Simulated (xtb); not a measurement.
# BSiSbH6O (SMILES [SiH3]O[BH][SbH2]), step by step, part 3 of 3

xtb 6.7.1 later snapshot. Earlier steps stand in the parts before.

### 4 C2H12BOSSbSi+: a structure relaxation at GFN1-xTB (run 3)

The input, .CHRG:

```
1
```

The input, .UHF:

```
1
```

The input, geom.xyz:

```xyz
19
C2H12BOSSbSi
Si    -0.893120     0.882630    -1.106580
O     -0.538500    -0.586140    -0.516550
B      0.054850    -1.419740     0.281390
Sb     1.328300    -0.727070     2.014550
H     -0.798150     0.687180    -2.552150
H     -2.250060     1.126950    -0.621920
H      0.050720     1.900870    -0.641190
H     -0.083540    -2.577390     0.113460
H      0.618360     0.810930     2.051430
H      2.511140    -0.098210     0.977560
C      5.129280     0.990190    -4.270620
S      3.694330     0.291130    -3.482500
C      2.654010     1.719550    -3.266230
H      4.856940     1.447990    -5.222450
H      5.849420     0.193600    -4.443000
H      5.577090     1.758980    -3.639770
H      2.397330     2.152130    -4.234370
H      1.745700     1.408430    -2.754730
H      3.165710     2.481890    -2.677790
```

On the command line:

```sh
xtb geom.xyz --gfn 1 --opt tight -P 1 | tee geom.out
```

The log of the run:

```text
* xtb version 6.7.1
   ID    Z sym.   atoms
    1   14 Si     1
    2    8 O      2
    3    5 B      3
    4   51 Sb     4
    5    1 H      5-10, 14-19
    6    6 C      11, 13
    7   16 S      12

           -------------------------------------------------
          |                Calculation Setup                |
           -------------------------------------------------

          program call               : xtb geom.xyz --gfn 1 --opt tight -P 1
          coordinate file            : geom.xyz
          omp threads                :                     1

molecular fragmentation (1/2 indicates fragments):
1111111111222222222
# atoms in fragment 1/2:    10     9
 fragment masses (1/2) :      182.70       62.13
CMA distance (Bohr)    :  11.013
constraining FC (au)   :  0.0500

           -------------------------------------------------
          |                 G F N 1 - x T B                 |
           -------------------------------------------------

      * Hamiltonian:
        H0-scaling (s, p, d)           1.850000    2.250000    2.000000
        zeta-weighting                 0.000000
      * Dispersion:
        s8                             2.400000
        a1                             0.630000
        a2                             5.000000
        s9                             0.000000
      * Repulsion:
        kExp                           1.500000
        rExp                           1.000000
      * Coulomb:
        alpha                          2.000000
        third order                    atomic
        anisotropic                    false
      * Halogen bond correction:
        rad-scale                      1.300000
        damping                        0.440000

          ...................................................
          :                      SETUP                      :
          :.................................................:
          :  # basis functions                  70          :
          :  # atomic orbitals                  67          :
          :  # shells                           41          :
          :  # electrons                        43          :
          :  # halogen bonds                     0          :
          :  max. iterations                   250          :
          :  Hamiltonian                  GFN1-xTB          :
          :  restarted?                      false          :
          :  GBSA solvation                  false          :
          :  PC potential                    false          :
          :  electronic temp.          300.0000000     K    :
          :  accuracy                    1.0000000          :
          :  -> integral cutoff          0.2500000E+02      :
          :  -> integral neglect         0.1000000E-07      :
          :  -> SCF convergence          0.1000000E-05 Eh   :
          :  -> wf. convergence          0.2000000E-04 e    :
          :  Broyden damping             0.4000000          :
          :  net charge                          1          :
          :  unpaired electrons                  1          :
          ...................................................

 iter      E             dE          RMSdq      gap      omega  full diag
   1    -24.4880684 -0.244881E+02  0.663E+00    3.34       0.0  T
   2    -24.5576838 -0.696154E-01  0.441E+00    1.92       1.0  T
   3    -24.4892126  0.684712E-01  0.347E+00    2.03       1.0  T
[... 14 lines of this table left out ...]
  18    -24.7140069 -0.120133E-08  0.172E-05    3.27    1335.9  T

   *** convergence criteria satisfied after 18 iterations ***

         #    Occupation            Energy/Eh            Energy/eV
      -------------------------------------------------------------
         1        2.0000           -1.0381821             -28.2504
       ...           ...                  ...                  ...
        16        2.0000           -0.6251806             -17.0120
        17        2.0000           -0.6231075             -16.9556
        18        2.0000           -0.6055334             -16.4774
[... 8 lines of this table left out ...]
        27                         -0.3240448              -8.8177
       ...                                ...                  ...
        67                          1.2565257              34.1918
      -------------------------------------------------------------
                  HL-Gap            0.1200600 Eh            3.2670 eV
             Fermi-level           -0.5233277 Eh          -14.2405 eV

 SCC (total)                   0 d,  0 h,  0 min,  0.022 sec
 SCC setup                      ...        0 min,  0.000 sec (  0.437%)
 Dispersion                     ...        0 min,  0.000 sec (  0.200%)
 classical contributions        ...        0 min,  0.000 sec (  0.057%)
 integral evaluation            ...        0 min,  0.004 sec ( 16.909%)
 iterations                     ...        0 min,  0.010 sec ( 47.415%)
 molecular gradient             ...        0 min,  0.007 sec ( 33.645%)
 printout                       ...        0 min,  0.000 sec (  1.284%)

[... 3 lines left out ...]
         :: total energy             -24.501100418115 Eh    ::
[... 59 lines left out ...]
 * total energy  :   -24.5011004 Eh     change       -0.1508837E-10 Eh
[... 50 lines left out ...]
 * total energy  :   -24.5046297 Eh     change        0.6567720E-03 Eh
[... 50 lines left out ...]
 * total energy  :   -24.5072023 Eh     change       -0.5996949E-03 Eh
[... 50 lines left out ...]
 * total energy  :   -24.5082786 Eh     change       -0.2887109E-03 Eh
[... 50 lines left out ...]
 * total energy  :   -24.5086669 Eh     change       -0.8094654E-04 Eh
[... 50 lines left out ...]
 * total energy  :   -24.5090058 Eh     change       -0.1673290E-03 Eh
[... 50 lines left out ...]
 * total energy  :   -24.5092194 Eh     change        0.1617559E-03 Eh
[... 61 lines left out ...]
 * total energy  :   -24.5096010 Eh     change       -0.2451092E-04 Eh
[... 50 lines left out ...]
 * total energy  :   -24.5096401 Eh     change       -0.5046937E-05 Eh
[... 50 lines left out ...]
 * total energy  :   -24.5097469 Eh     change       -0.3721906E-04 Eh
[... 52 lines left out ...]
 * total energy  :   -24.5100033 Eh     change       -0.1134691E-03 Eh
[... 50 lines left out ...]
 * total energy  :   -24.5103810 Eh     change       -0.1166163E-03 Eh
[... 50 lines left out ...]
 * total energy  :   -24.5107348 Eh     change       -0.1533740E-03 Eh
[... 50 lines left out ...]
 * total energy  :   -24.5111068 Eh     change       -0.1633644E-03 Eh
[... 61 lines left out ...]
 * total energy  :   -24.5115578 Eh     change       -0.1878745E-03 Eh
[... 50 lines left out ...]
 * total energy  :   -24.5116172 Eh     change       -0.2130208E-04 Eh
[... 50 lines left out ...]
 * total energy  :   -24.5117680 Eh     change       -0.7312132E-04 Eh
[... 62 lines left out ...]
 * total energy  :   -24.5166140 Eh     change       -0.6155045E-05 Eh
[... 54 lines left out ...]
 * total energy  :   -24.5166291 Eh     change       -0.4566732E-05 Eh
[... 53 lines left out ...]
 * total energy  :   -24.5166439 Eh     change       -0.5276663E-05 Eh
[... 54 lines left out ...]
 * total energy  :   -24.5166618 Eh     change       -0.6334779E-05 Eh
[... 51 lines left out ...]
 * total energy  :   -24.5166816 Eh     change       -0.6722297E-05 Eh
[... 52 lines left out ...]
 * total energy  :   -24.5167030 Eh     change       -0.7342398E-05 Eh
[... 52 lines left out ...]
 * total energy  :   -24.5167282 Eh     change       -0.8987715E-05 Eh
[... 64 lines left out ...]
 * total energy  :   -24.5167442 Eh     change       -0.3405485E-05 Eh
[... 51 lines left out ...]
 * total energy  :   -24.5167558 Eh     change       -0.4095570E-05 Eh
[... 55 lines left out ...]
 * total energy  :   -24.5167679 Eh     change       -0.3918950E-05 Eh
[... 54 lines left out ...]
 * total energy  :   -24.5167797 Eh     change       -0.3993221E-05 Eh
[... 56 lines left out ...]
 * total energy  :   -24.5167917 Eh     change       -0.3987322E-05 Eh
[... 55 lines left out ...]
 * total energy  :   -24.5168040 Eh     change       -0.4149061E-05 Eh
[... 55 lines left out ...]
 * total energy  :   -24.5168162 Eh     change       -0.4052051E-05 Eh
[... 52 lines left out ...]
 * total energy  :   -24.5168288 Eh     change       -0.4330665E-05 Eh
[... 54 lines left out ...]
 * total energy  :   -24.5168429 Eh     change       -0.4892379E-05 Eh
[... 53 lines left out ...]
 * total energy  :   -24.5168583 Eh     change       -0.5195724E-05 Eh
[... 50 lines left out ...]
 * total energy  :   -24.5168741 Eh     change       -0.5289180E-05 Eh
[... 50 lines left out ...]
 * total energy  :   -24.5168900 Eh     change       -0.5304296E-05 Eh
[... 4 lines left out ...]
   *** FAILED TO CONVERGE GEOMETRY OPTIMIZATION IN 219 ITERATIONS ***
[... 56 lines left out ...]
          |                Final Singlepoint                |
[... 33 lines left out ...]
   *** convergence criteria satisfied after 5 iterations ***
[... 16 lines left out ...]
 SCC (total)                   0 d,  0 h,  0 min,  0.011 sec
 SCC setup                      ...        0 min,  0.000 sec (  1.272%)
 Dispersion                     ...        0 min,  0.000 sec (  0.303%)
 classical contributions        ...        0 min,  0.000 sec (  0.111%)
 integral evaluation            ...        0 min,  0.003 sec ( 23.176%)
 iterations                     ...        0 min,  0.003 sec ( 25.338%)
 molecular gradient             ...        0 min,  0.005 sec ( 47.784%)
 printout                       ...        0 min,  0.000 sec (  1.922%)

         :::::::::::::::::::::::::::::::::::::::::::::::::::::
         ::                     SUMMARY                     ::
         :::::::::::::::::::::::::::::::::::::::::::::::::::::
         :: total energy             -24.516895348433 Eh    ::
         :: gradient norm              0.000146982793 Eh/a0 ::
         :: HOMO-LUMO gap              3.310412970827 eV    ::
         ::.................................................::
         :: SCC energy               -24.724353131282 Eh    ::
         :: -> electrostatic           0.098969583978 Eh    ::
         :: repulsion energy           0.213193685794 Eh    ::
         :: dispersion energy         -0.005735902944 Eh    ::
         :: halogen bond corr.         0.000000000000 Eh    ::
         :: add. restraining           0.000000000000 Eh    ::
         :: total charge               1.000000000000 e     ::
         :::::::::::::::::::::::::::::::::::::::::::::::::::::

           -------------------------------------------------
          |                Property Printout                |
           -------------------------------------------------

    * Orbital Energies and Occupations

         #    Occupation            Energy/Eh            Energy/eV
      -------------------------------------------------------------
         1        2.0000           -1.0116034             -27.5271
       ...           ...                  ...                  ...
        10        2.0000           -0.6608254             -17.9820
        11        2.0000           -0.6570772             -17.8800
        12        2.0000           -0.6551097             -17.8264
[... 20 lines of this table left out ...]
        33                         -0.2215026              -6.0274
       ...                                ...                  ...
        67                          1.3030597              35.4581
      -------------------------------------------------------------
                  HL-Gap            0.1216554 Eh            3.3104 eV
             Fermi-level           -0.4992584 Eh          -13.5855 eV

  Mulliken/CM5 charges         n(s)   n(p)   n(d)
     1      0.42456  0.16524   1.232  1.659  0.685
     2     -0.37092 -0.36148   1.648  4.723  0.000
     3      0.43357  0.23453   0.996  1.571  0.000
[... 15 lines of this table left out ...]
    19      0.06481  0.11779   0.935  0.000  0.000

Wiberg/Mayer (AO) data.
largest (>0.10) Wiberg bond orders for each atom

 ---------------------------------------------------------------------------
     #   Z sym  total        # sym  WBO       # sym  WBO       # sym  WBO
 ---------------------------------------------------------------------------
     1  14      4.056 --     2      1.177     7      0.938     6      0.930
                             5      0.926
     2   8      2.489 --     3      1.292     1      1.177
     3   5      2.983 --     2      1.292     8      0.890     4      0.684
     4  51      2.661 --     9      0.965    10      0.964     3      0.684
[... 6 lines of this table left out ...]
    11   6      3.952 --    12      0.998    15      0.981    14      0.972
                            16      0.972
    12  16      2.040 --    13      0.998    11      0.998
    13   6      3.952 --    12      0.998    18      0.981    17      0.972
                            19      0.972
    14   1      0.986 --    11      0.972
    15   1      1.002 --    11      0.981
    16   1      0.986 --    11      0.972
    17   1      0.986 --    13      0.972
    18   1      1.002 --    13      0.981
    19   1      0.986 --    13      0.972
 ---------------------------------------------------------------------------

Topologies differ in total number of bonds
Writing topology from bond orders to xtbtopo.mol

 dipole moment from electron density (au)
     X       Y       Z
   1.7305   0.0452  -1.1577  total (Debye):    5.293

           -------------------------------------------------
          |                Geometry Summary                 |
           -------------------------------------------------

      molecular mass/u    :      244.8372636
   center of mass at/Å    :       -0.1508973      -0.5529224       1.4647310
  moments of inertia/u·Å² :        0.2874248E+03   0.9419475E+04   0.9535782E+04
rotational constants/cm⁻¹ :        0.5865058E-01   0.1789657E-02   0.1767829E-02

 * 14 selected distances

     #   Z          #   Z                                           value/Å
     1  14          2   8                                         1.6578449
     2   8          3   5                                         1.3188243
     1  14          5   1                                         1.4462188
     1  14          6   1                                         1.4484550
     1  14          7   1                                         1.4454690
     3   5          8   1                                         1.1903271
     4  51          9   1                                         1.6762004
     4  51         10   1                                         1.6768763 (max)
    11   6         14   1                                         1.0888541
    11   6         15   1                                         1.0869981 (min)
    11   6         16   1                                         1.0888739
    13   6         17   1                                         1.0888526
    13   6         18   1                                         1.0869989
    13   6         19   1                                         1.0888756

 * 6 distinct bonds (by element types)

   Z      Z             #   av. dist./Å        max./Å        min./Å
   1 H    5 B           1     1.1903271     1.1903271     1.1903271
   1 H    6 C           6     1.0882422     1.0888756     1.0869981
   5 B    8 O           1     1.3188243     1.3188243     1.3188243
   1 H   14 Si          3     1.4467143     1.4484550     1.4454690
   8 O   14 Si          1     1.6578449     1.6578449     1.6578449
   1 H   51 Sb          2     1.6765383     1.6768763     1.6762004

optimized geometry written to: xtbopt.xyz

           -------------------------------------------------
          | TOTAL ENERGY              -24.516895348433 Eh   |
          | GRADIENT NORM               0.000146982793 Eh/α |
          | HOMO-LUMO GAP               3.310412970827 eV   |
           -------------------------------------------------

------------------------------------------------------------------------
------------------------------------------------------------------------
 total:
 * wall-time:     0 d,  0 h,  0 min,  3.073 sec
 *  cpu-time:     0 d,  0 h,  0 min,  3.073 sec
 * ratio c/w:     1.000 speedup
 SCF:
 * wall-time:     0 d,  0 h,  0 min,  0.022 sec
 *  cpu-time:     0 d,  0 h,  0 min,  0.022 sec
 * ratio c/w:     0.999 speedup
 ANC optimizer:
 * wall-time:     0 d,  0 h,  0 min,  3.046 sec
 *  cpu-time:     0 d,  0 h,  0 min,  3.046 sec
 * ratio c/w:     1.000 speedup
```

Standard error:

```text
normal termination of xtb
```

Run time: 3.1 s. Hardware: 1 thread of Arm Neoverse V2, shared host.

The run stopped without converging.

### 5 Outcome

The summary covers parts 1 to 3.

| quantity | value |
| --- | --- |
| run 1, GFN1-xTB: total energy at the end | -13.82413 Eh |
| run 1, GFN1-xTB: dipole moment | 2.06 D |
| run 1, GFN1-xTB: HOMO energy | -10.63 eV |
| run 1, GFN1-xTB: LUMO energy | -7.27 eV |
| run 1, GFN1-xTB: HOMO–LUMO gap | 3.36 eV |
| run 1, GFN1-xTB: dispersion energy | -8.84 kJ/mol |
| C2H6S+: total energy at the end | -10.61586 Eh |
| C2H6S+: HOMO energy (partly filled) | -18.26 eV |
| C2H6S+: LUMO energy | -12.58 eV |
| C2H6S+: dispersion energy | -6.09 kJ/mol |
| C2H12BOSSbSi+ | no result (not converged) |

What this shows: The optimisation (run 1, GFN1-xTB) took 35 steps and changed the energy by -0.267 eV. The optimisation (C2H6S+) took 43 steps and changed the energy by -0.052 eV. 
